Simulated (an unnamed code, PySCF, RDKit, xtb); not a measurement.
# Isomers of C3H11NOSi2, a sample narrowed down, part 2 of 2

Which of a sample of isomers of C3H11NOSi2 is the most stable in the gas at 298.15 K, and what are its properties? The sample is small against all isomers, and the most stable one of this formula need not be in it.

xtb, the unnamed code and PySCF; isolated molecules. The steps go on from the part before.

### 11 c267a at CCSD(T)/def2-SVP

Input file input.yaml:

```yaml
crystal:
  periodic: [false, false, false]
  atoms:
    - symbol: C
      position_ang: [-0.508397, 1.087196, 0.311832]
    - symbol: C
      position_ang: [0.558940, 0.904001, -0.772135]
    - symbol: C
      position_ang: [1.426827, -0.324107, -0.484591]
    - symbol: N
      position_ang: [1.070805, 2.921685, -2.629739]
    - symbol: O
      position_ang: [-0.123252, 0.666487, -2.029416]
    - symbol: Si
      position_ang: [-0.052748, 1.761958, -3.289030]
    - symbol: Si
      position_ang: [1.621518, 2.516976, -1.023361]
    - symbol: H
      position_ang: [-1.154974, 0.194573, 0.352662]
    - symbol: H
      position_ang: [-0.051163, 1.231852, 1.304227]
    - symbol: H
      position_ang: [-1.148869, 1.958937, 0.103444]
    - symbol: H
      position_ang: [2.174021, -0.480386, -1.278147]
    - symbol: H
      position_ang: [0.793785, -1.225828, -0.432589]
    - symbol: H
      position_ang: [1.962405, -0.220348, 0.473276]
    - symbol: H
      position_ang: [-1.396435, 2.343428, -3.582250]
    - symbol: H
      position_ang: [0.428944, 1.093675, -4.533014]
    - symbol: H
      position_ang: [1.377348, 3.751216, -3.128280]
    - symbol: H
      position_ang: [1.310981, 3.570234, -0.007082]
    - symbol: H
      position_ang: [3.091994, 2.249989, -0.944535]
basis:
  gaussian:
    orbitals: def2-SVP
correlation:
  method: ccsd_t
  frozen_orbitals: {O: 1, Si: 5, H: 0, C: 1, "N": 1}
```

Run with:

```sh
$ dft run input.yaml --threads 4 --pin off --max-ram 7830MiB --events-out events.jsonl --progress --plain --runs-dir runs
```

The program printed, cut to the lines that bear on the results:

```text
Warning: RAYON_NUM_THREADS=4 ignored (pool sized by the plan → 4); use --threads N
Functional definition: HF
  name "HF"
[...]
1609 factors; integrals over basis functions are off by at most 1.4e-3 eV
[...]
mean field -22501.24184646 eV, -826.9053859677 hartree, gradient 2.4e-6 eV, S^2 0.000000; 0 other end points of the search recorded, 0 dependent functions left out
15 core orbitals not correlated: weight in the atoms' cores, before any rotation towards them, 1.000 or more for the frozen orbitals, at most 0.000 for the correlated occupied ones
reference -22501.24184646 eV, -826.9053859677 hartree; 21, 21 occupied and 125, 125 virtual orbitals, 1609 factors
second order -26.35078060 eV of doubles, -0.00000000 eV of singles
cycle   1  -27.54735546 eV  change    -1.2e0 eV  update   1.2e-1
[...]
cycle   9  -28.46732642 eV  change   -5.7e-6 eV  update   2.3e-5
perturbative correction -0.84751182 eV, -0.0311454849 hartree
Total energy: -22530.55668470 eV, -827.9826864027 hartree
```

Wall time 47 s (4 threads of Arm Neoverse V1, shared host); peak memory 1.6 GiB.

### 12 The ranking

Energies in kcal/mol from c267a; G adds the thermal terms to the CCSD(T)/def2-SVP + MP2/def2-TZVPP - MP2/def2-SVP energy. The columns left of the relaxed level are at the tight-binding geometries.

| label | SMILES | spin | GFN2-xTB | HF/STO-3G | r2SCAN-D4/def2-SVP | B3LYP/def2-SVP | HF/def2-SVP | MP2/def2-SVP | CCSD(T)/def2-SVP + MP2/def2-TZVPP - MP2/def2-SVP | G | share at equilibrium | T1 |
| --- | --- | --- | --- | --- | --- | --- | --- | --- | --- | --- | --- | --- |
| c267a | CC1(C)O[SiH2]N[SiH2]1 | singlet | 0.0 | 0.0 | 0.0 | 0.0 | 0.0 | 0.0 | 0.0 | 0.0 | 80.3 % | 0.011 |
| c591a | NC[Si@@H]1CC[SiH2]O1 | singlet | 22.4 | 3.3 | 0.2 | -0.4 | 2.2 | 1.8 | -0.8 | 0.8 | 19.4 % | 0.011 |
| c684b | C=CCN[SiH2]O[SiH3] | singlet | 1.8 | 54.8 | 15.0 | 5.7 | 2.1 | 11.0 | 8.7 | 3.3 | 0.3 % | 0.011 |

Lowest found: c267a, `CC1(C)O[SiH2]N[SiH2]1`, a singlet. Some bond lengths: C1–C2 1.532 Å, C2–C3 1.531 Å, C2–O5 1.450 Å, N4–Si6 1.744 Å, O5–Si6 1.671 Å, C2–Si7 1.948 Å, N4–Si7 1.746 Å, C1–H8 1.103 Å, C1–H9 1.102 Å, C1–H10 1.102 Å, C3–H11 1.101 Å, C3–H12 1.103 Å, C3–H13 1.102 Å, Si6–H14 1.493 Å, Si6–H15 1.492 Å, N4–H16 1.015 Å. Some angles: C1–C2–C3 111.0°, C1–C2–O5 107.8°, C1–C2–Si7 111.9°, C3–C2–O5 107.3°, C3–C2–Si7 112.3°, O5–C2–Si7 106.3°, C2–O5–Si6 121.8°, N4–Si6–O5 100.3°, Si6–N4–Si7 113.4°, C2–Si7–N4 98.0°.

```xyz
18

C    -0.5084    1.0872    0.3118
C     0.5589    0.9040   -0.7721
C     1.4268   -0.3241   -0.4846
N     1.0708    2.9217   -2.6297
O    -0.1233    0.6665   -2.0294
Si   -0.0527    1.7620   -3.2890
Si    1.6215    2.5170   -1.0234
H    -1.1550    0.1946    0.3527
H    -0.0512    1.2319    1.3042
H    -1.1489    1.9589    0.1034
H     2.1740   -0.4804   -1.2781
H     0.7938   -1.2258   -0.4326
H     1.9624   -0.2203    0.4733
H    -1.3964    2.3434   -3.5823
H     0.4289    1.0937   -4.5330
H     1.3773    3.7512   -3.1283
H     1.3110    3.5702   -0.0071
H     3.0920    2.2500   -0.9445
```

### 13 Density, orbitals and dipole (PBE0/def2-SVPD)

input.yaml, as its differences from that of step 11:

```diff
@@ -1 +1,4 @@
+basis:
+  gaussian:
+    orbitals: def2-SVPD
 crystal:
@@ -9,3 +12,3 @@
       position_ang: [1.426827, -0.324107, -0.484591]
-    - symbol: N
+    - symbol: "N"
       position_ang: [1.070805, 2.921685, -2.629739]
@@ -39,7 +42,5 @@
       position_ang: [3.091994, 2.249989, -0.944535]
-basis:
-  gaussian:
-    orbitals: def2-SVP
-correlation:
-  method: ccsd_t
-  frozen_orbitals: {O: 1, Si: 5, H: 0, C: 1, "N": 1}
+total_charge: 0
+hamiltonian:
+  xc: pbe0
+output: {forces: true, orbitals: {seedname: orbitals}}
```

Run with:

```sh
$ dft run input.yaml --threads 4 --pin off --max-ram 7830MiB --events-out events.jsonl --progress --plain --runs-dir runs
```

The program printed, cut to the lines that bear on the results:

```text
Warning: RAYON_NUM_THREADS=4 ignored (pool sized by the plan → 4); use --threads N
Functional definition: PBE0
  name "PBE0"
[...]
2061 factors; their error is unknown
[...]
mean field -22561.04126636 eV, -829.1029741159 hartree, gradient 2.6e-5 eV, S^2 0.000000; 0 other end points of the search recorded, 0 dependent functions left out
[...]
reference -22561.04131181 eV, -829.1029757861 hartree; 36, 36 occupied and 203, 203 virtual orbitals, 2061 factors
[...]
Atom 13 at    -1.396435     2.343428    -3.582250 Å, force    -0.028603     0.007886     0.033974 eV/Å
Atom 14 at     0.428944     1.093675    -4.533014 Å, force     0.030505    -0.031737    -0.001856 eV/Å
Atom 15 at     1.377348     3.751216    -3.128280 Å, force    -0.077164    -0.186176     0.096772 eV/Å
Atom 16 at     1.310981     3.570234    -0.007082 Å, force    -0.024653     0.027242    -0.001449 eV/Å
Atom 17 at     3.091994     2.249989    -0.944535 Å, force     0.023383    -0.009982    -0.027150 eV/Å
Dipole moment:     0.152070     0.223602     0.058209 e Å
```

Wall time 9 s (4 threads of Arm Neoverse V1, shared host); peak memory 0.94 GiB.

### 14 Electronic excitations (TD-PBE0/def2-SVPD)

An in-house driver calls PySCF's response routines at TD-PBE0/def2-SVPD; it has no typed input.

The program printed:

```text
coarse grid: 15480 points
cycle   1  E = -828.8754531494  dE =  5.338e-01  |g| = 7.524e-01  |ddm| = 1.107e+01
cycle   2  E = -828.6809655071  dE =  1.945e-01  |g| = 1.228e+00  |ddm| = 3.336e+00
cycle   3  E = -828.9907172247  dE = -3.098e-01  |g| = 1.316e-01  |ddm| = 2.269e+00
cycle   4  E = -828.9938173017  dE = -3.100e-03  |g| = 5.394e-02  |ddm| = 3.793e-01
cycle   5  E = -828.9944127599  dE = -5.955e-04  |g| = 1.624e-02  |ddm| = 1.241e-01
cycle   6  E = -828.9944723349  dE = -5.957e-05  |g| = 3.600e-03  |ddm| = 3.099e-02
cycle   7  E = -828.9944753538  dE = -3.019e-06  |g| = 3.647e-04  |ddm| = 9.108e-03
final grid: 138768 points
cycle   8  E = -829.1030864941  dE = -2.473e-05  |g| = 1.061e-02  |ddm| = 3.383e-01
cycle   9  E = -829.1030542830  dE =  3.221e-05  |g| = 1.656e-02  |ddm| = 5.749e-02
cycle  10  E = -829.1031104558  dE = -5.617e-05  |g| = 1.404e-03  |ddm| = 2.919e-02
cycle  11  E = -829.1031109173  dE = -4.615e-07  |g| = 2.015e-04  |ddm| = 2.935e-03
cycle  12  E = -829.1031109253  dE = -7.968e-09  |g| = 9.179e-05  |ddm| = 7.291e-04
cycle  13  E = -829.1031109272  dE = -1.922e-09  |g| = 2.244e-05  |ddm| = 3.193e-04
cycle  14  E = -829.1031109273  dE = -1.160e-10  |g| = 5.327e-06  |ddm| = 6.911e-05
converged SCF energy = -829.1031109273

Static polarisability (au): isotropic 97.119, principal 89.646 96.964 104.748

Singlet excitations
state   eV       nm        f      main configurations
  1   6.1175    202.7   0.00832   H->L 0.96
  2   6.5683    188.8   0.00275   H->L+1 0.82
  3   6.6657    186.0   0.00514   H-1->L 0.92
  4   6.8106    182.0   0.01257   H-2->L 0.55, H->L+2 0.27
  5   6.9271    179.0   0.00209   H->L+2 0.61, H-2->L 0.24
  6   6.9830    177.6   0.01774   H-1->L+1 0.84, H-2->L 0.09
  7   7.1644    173.1   0.00624   H-2->L+1 0.83
  8   7.3288    169.2   0.01530   H-1->L+2 0.89

Triplet excitations (Tamm-Dancoff, eV): 5.8042 6.3048 6.3517
```

The roots found:

| excited state | energy (eV) | strength |
| --- | --- | --- |
| 1 | 6.117 | 0.0083 |
| 2 | 6.568 | 0.0027 |
| 3 | 6.666 | 0.0051 |
| 4 | 6.811 | 0.0126 |
| 5 | 6.927 | 0.0021 |
| 6 | 6.983 | 0.0177 |
| 7 | 7.164 | 0.0062 |
| 8 | 7.329 | 0.0153 |

### 15 NMR shieldings (GIAO PBE0/pcSseg-1)

An in-house driver calls PySCF's response routines at GIAO PBE0/pcSseg-1; it has no typed input.

The program printed:

```text
coarse grid: 15480 points
cycle   1  E = -829.2243080681  dE =  5.869e-01  |g| = 7.922e-01  |ddm| = 3.756e+00
cycle   2  E = -829.0412467104  dE =  1.831e-01  |g| = 1.247e+00  |ddm| = 1.837e+00
cycle   3  E = -829.3452238064  dE = -3.040e-01  |g| = 1.315e-01  |ddm| = 1.332e+00
cycle   4  E = -829.3481508946  dE = -2.927e-03  |g| = 5.275e-02  |ddm| = 1.334e-01
cycle   5  E = -829.3486934660  dE = -5.426e-04  |g| = 1.557e-02  |ddm| = 5.102e-02
cycle   6  E = -829.3487428099  dE = -4.934e-05  |g| = 4.053e-03  |ddm| = 1.574e-02
cycle   7  E = -829.3487463782  dE = -3.568e-06  |g| = 4.099e-04  |ddm| = 3.315e-03
final grid: 138768 points
cycle   8  E = -829.3975091913  dE = -1.894e-05  |g| = 1.141e-02  |ddm| = 2.544e-02
cycle   9  E = -829.3974748814  dE =  3.431e-05  |g| = 1.765e-02  |ddm| = 2.086e-02
cycle  10  E = -829.3975352887  dE = -6.041e-05  |g| = 1.433e-03  |ddm| = 1.300e-02
cycle  11  E = -829.3975357360  dE = -4.473e-07  |g| = 2.340e-04  |ddm| = 1.427e-03
cycle  12  E = -829.3975357463  dE = -1.032e-08  |g| = 8.304e-05  |ddm| = 2.829e-04
cycle  13  E = -829.3975357477  dE = -1.445e-09  |g| = 2.359e-05  |ddm| = 8.473e-05
cycle  14  E = -829.3975357479  dE = -1.241e-10  |g| = 4.236e-06  |ddm| = 2.561e-05
converged SCF energy = -829.3975357479

GIAO shielding tensors (ppm)
atom      isotropic    diamagn.    paramagn.     s11        s22        s33       span
  0 C      152.769     249.048     -96.279    136.579    141.562    180.166     43.588
  1 C      113.237     244.578    -131.341     85.647     87.297    166.768     81.122
  2 C      152.695     248.184     -95.489    138.309    139.780    179.998     41.689
  3 N      251.344     325.162     -73.818    211.633    236.316    306.084     94.451
  4 O      260.051     399.274    -139.223    230.756    233.714    315.683     84.927
  5 Si     361.154     880.008    -518.854    327.623    335.967    419.871     92.248
  6 Si     367.543     880.565    -513.022    332.288    362.000    408.342     76.054
  7 H       29.673      31.376      -1.703     26.504     27.577     34.938      8.433
  8 H       30.152      31.956      -1.805     26.662     27.281     36.512      9.850
  9 H       29.700      31.566      -1.865     25.485     28.266     35.350      9.864
 10 H       29.666      30.824      -1.158     25.501     28.008     35.489      9.989
 11 H       29.615      30.954      -1.339     26.416     27.570     34.860      8.445
 12 H       30.143      31.403      -1.260     26.611     27.365     36.453      9.842
 13 H       25.931      28.366      -2.435     22.684     23.238     31.871      9.188
 14 H       25.953      27.900      -1.947     22.657     23.203     31.998      9.340
 15 H       31.349      26.605       4.743     22.711     26.424     44.910     22.198
 16 H       26.541      29.324      -2.783     23.669     24.408     31.546      7.877
 17 H       26.545      29.134      -2.590     23.481     24.455     31.698      8.216
```

Isotropic shieldings, averaged over atoms that the bond graph makes equivalent (absolute, not shifts):

| atoms | shielding (ppm) |
| --- | --- |
| C1, C3 | 152.7 |
| C2 | 113.2 |
| N4 | 251.3 |
| O5 | 260.1 |
| Si6 | 361.2 |
| Si7 | 367.5 |
| H8, H9, H10, H11, H12, H13 | 29.82 |
| H14, H15 | 25.94 |
| H16 | 31.35 |
| H17, H18 | 26.54 |

### 16 The cation at the same geometry (PBE0/def2-SVPD)

Input file input.yaml:

```yaml
crystal:
  periodic: [false, false, false]
  atoms:
    - {symbol: C, position_ang: [-0.508397, 1.087196, 0.311832]}
    - {symbol: C, position_ang: [0.558940, 0.904001, -0.772135]}
    - {symbol: C, position_ang: [1.426827, -0.324107, -0.484591]}
    - {symbol: "N", position_ang: [1.070805, 2.921685, -2.629739]}
    - {symbol: O, position_ang: [-0.123252, 0.666487, -2.029416]}
    - {symbol: Si, position_ang: [-0.052748, 1.761958, -3.289030]}
    - {symbol: Si, position_ang: [1.621518, 2.516976, -1.023361]}
    - {symbol: H, position_ang: [-1.154974, 0.194573, 0.352662]}
    - {symbol: H, position_ang: [-0.051163, 1.231852, 1.304227]}
    - {symbol: H, position_ang: [-1.148869, 1.958937, 0.103444]}
    - {symbol: H, position_ang: [2.174021, -0.480386, -1.278147]}
    - {symbol: H, position_ang: [0.793785, -1.225828, -0.432589]}
    - {symbol: H, position_ang: [1.962405, -0.220348, 0.473276]}
    - {symbol: H, position_ang: [-1.396435, 2.343428, -3.582250]}
    - {symbol: H, position_ang: [0.428944, 1.093675, -4.533014]}
    - {symbol: H, position_ang: [1.377348, 3.751216, -3.128280]}
    - {symbol: H, position_ang: [1.310981, 3.570234, -0.007082]}
    - {symbol: H, position_ang: [3.091994, 2.249989, -0.944535]}
basis:
  gaussian:
    orbitals: def2-SVPD
magnetization:
  spin_polarized: true
  initial_magnetization: 1
total_charge: 1
hamiltonian:
  xc: pbe0
```

Run with:

```sh
$ dft run input.yaml --threads 4 --pin off --max-ram 7830MiB --events-out events.jsonl --progress --plain --runs-dir runs
```

The program printed, cut to the lines that bear on the results:

```text
Warning: RAYON_NUM_THREADS=4 ignored (pool sized by the plan → 4); use --threads N
[... 2 set-up lines as earlier in the session ...]
[...]
2061 factors; their error is unknown
[...]
mean field -22551.77206861 eV, -828.7623373811 hartree, gradient 1.2e-5 eV, S^2 0.758117; 6 other end points of the search recorded, 0 dependent functions left out
reference -22551.77211284 eV, -828.7623390066 hartree; 36, 35 occupied and 203, 204 virtual orbitals, 2061 factors
Total energy: -22551.77211284 eV, -828.7623390066 hartree
```

It took 53 s on 4 threads of Arm Neoverse V1, shared host; peak memory 1.7 GiB.

Difference from the parent: 9.27 eV.

### 17 The anion at the same geometry (PBE0/def2-SVPD)

Input file input.yaml:

```yaml
crystal:
  periodic: [false, false, false]
  atoms:
    - symbol: C
      position_ang: [-0.508397, 1.087196, 0.311832]
    - symbol: C
      position_ang: [0.558940, 0.904001, -0.772135]
    - symbol: C
      position_ang: [1.426827, -0.324107, -0.484591]
    - symbol: "N"
      position_ang: [1.070805, 2.921685, -2.629739]
    - symbol: O
      position_ang: [-0.123252, 0.666487, -2.029416]
    - symbol: Si
      position_ang: [-0.052748, 1.761958, -3.289030]
    - symbol: Si
      position_ang: [1.621518, 2.516976, -1.023361]
    - symbol: H
      position_ang: [-1.154974, 0.194573, 0.352662]
    - symbol: H
      position_ang: [-0.051163, 1.231852, 1.304227]
    - symbol: H
      position_ang: [-1.148869, 1.958937, 0.103444]
    - symbol: H
      position_ang: [2.174021, -0.480386, -1.278147]
    - symbol: H
      position_ang: [0.793785, -1.225828, -0.432589]
    - symbol: H
      position_ang: [1.962405, -0.220348, 0.473276]
    - symbol: H
      position_ang: [-1.396435, 2.343428, -3.582250]
    - symbol: H
      position_ang: [0.428944, 1.093675, -4.533014]
    - symbol: H
      position_ang: [1.377348, 3.751216, -3.128280]
    - symbol: H
      position_ang: [1.310981, 3.570234, -0.007082]
    - symbol: H
      position_ang: [3.091994, 2.249989, -0.944535]
basis:
  gaussian:
    orbitals: def2-SVPD
scf:
  lower_state_search: "off"
magnetization:
  spin_polarized: true
  initial_magnetization: 1
total_charge: -1
hamiltonian:
  xc: {name: PBE0}
```

Run with:

```sh
$ dft run input.yaml --threads 4 --pin off --max-ram 7830MiB --events-out events.jsonl --progress --plain --runs-dir runs
```

The program printed, cut to the lines that bear on the results:

```text
Warning: RAYON_NUM_THREADS=4 ignored (pool sized by the plan → 4); use --threads N
[... 2 set-up lines as earlier in the session ...]
[...]
2061 factors; their error is unknown
[...]
mean field -22559.76557281 eV, -829.0560932426 hartree, gradient 4.4e-6 eV, S^2 0.751580; 0 other end points of the search recorded, 0 dependent functions left out
reference -22559.76562859 eV, -829.0560952925 hartree; 37, 36 occupied and 202, 203 virtual orbitals, 2061 factors
Total energy: -22559.76562859 eV, -829.0560952925 hartree
Checks for a lower state left out: stability, starts, cluster_reference, orbital_swaps, neighbouring_geometries, increment
```

It took 12 s on 4 threads of Arm Neoverse V1, shared host; peak memory 1 GiB.

Parent less the species with the added electron: -1.28 eV. The extra electron isn't bound at this geometry, so the number measures the basis, not the molecule.

### 18 The triplet at the same geometry (PBE0/def2-SVPD)

input.yaml, as its differences from that of step 17:

```diff
@@ -1 +1,4 @@
+basis:
+  gaussian:
+    orbitals: def2-SVPD
 crystal:
@@ -9,3 +12,3 @@
       position_ang: [1.426827, -0.324107, -0.484591]
-    - symbol: "N"
+    - symbol: N
       position_ang: [1.070805, 2.921685, -2.629739]
@@ -39,12 +42,6 @@
       position_ang: [3.091994, 2.249989, -0.944535]
-basis:
-  gaussian:
-    orbitals: def2-SVPD
-scf:
-  lower_state_search: "off"
 magnetization:
   spin_polarized: true
-  initial_magnetization: 1
-total_charge: -1
+  initial_magnetization: 2
 hamiltonian:
-  xc: {name: PBE0}
+  xc: pbe0
```

Run with:

```sh
$ dft run input.yaml --threads 4 --pin off --max-ram 7830MiB --events-out events.jsonl --progress --plain --runs-dir runs
```

The program printed, cut to the lines that bear on the results:

```text
Warning: RAYON_NUM_THREADS=4 ignored (pool sized by the plan → 4); use --threads N
[... 2 set-up lines as earlier in the session ...]
[...]
2061 factors; their error is unknown
[...]
mean field -22555.27183179 eV, -828.8909513060 hartree, gradient 7.2e-6 eV, S^2 2.007609; 6 other end points of the search recorded, 0 dependent functions left out
reference -22555.27189186 eV, -828.8909535135 hartree; 37, 35 occupied and 202, 204 virtual orbitals, 2061 factors
Total energy: -22555.27189186 eV, -828.8909535135 hartree
```

Run time: 26 s. Hardware: 4 threads of Arm Neoverse V1, shared host; peak memory 1.2 GiB.

It lies 5.77 eV above the singlet.

### 19 Results

This closing draws on all 2 parts.

```
                                           quantity                                                                    value
                             lowest structure found                                           CC1(C)O[SiH2]N[SiH2]1, singlet
                                      next finalist                  NC[Si@@H]1CC[SiH2]O1, singlet, 0.8 kcal/mol higher in G
          share at equilibrium, among the finalists                                                                   80.3 %
                                             funnel  46 starts, 43 minima at GFN2-xTB, 9 screening runs, 4 relaxed, 3 ranked
                     dipole moment (PBE0/def2-SVPD)                                                                   1.33 D
                       HOMO energy (PBE0/def2-SVPD)                                                                 -7.44 eV
                       LUMO energy (PBE0/def2-SVPD)                                                                  0.05 eV
                     HOMO–LUMO gap (PBE0/def2-SVPD)                                                                  7.49 eV
              lowest excitation (TD-PBE0/def2-SVPD)                                                      6.12 eV (f = 0.008)
       strongest of the states computed, same level                                                      6.98 eV (f = 0.018)
lowest triplet excitation, same level, Tamm-Dancoff                                                                  5.80 eV
                         vertical ionisation energy                                                                  9.27 eV
                         vertical electron affinity                       -1.28 eV (unbound: the value depends on the basis)
                      vertical triplet less singlet                                                                 +5.77 eV
```

What this shows: The search ends on `CC1(C)O[SiH2]N[SiH2]1`. Its margin of 0.8 kcal/mol is inside the likely error of CCSD(T)/def2-SVP + MP2/def2-TZVPP - MP2/def2-SVP with harmonic terms (about 1.5 kcal/mol), so the order of the first two is not settled. The thermal terms turn the order: in electronic energy alone `NC[Si@@H]1CC[SiH2]O1` is lowest. They come from GFN2-xTB, so the order rests on a rough term. With modes this soft, harmonic terms can't settle so small a difference. GFN2-xTB, HF/STO-3G, r2SCAN-D4/def2-SVP, HF/def2-SVP and MP2/def2-SVP already put its bonding pattern lowest among the structures in one piece; B3LYP/def2-SVP favours the singlet NC[Si@@H]1CC[SiH2]O1. 4 minima inside the window were never screened. The search is not exhaustive (a finite list of starts, one conformer a finalist), so a lower isomer can't be ruled out. Patterns outside the rules of the enumeration were met only by chance. The lowest isomer need not be the one that is made and kept in a bottle, which depends on barriers.
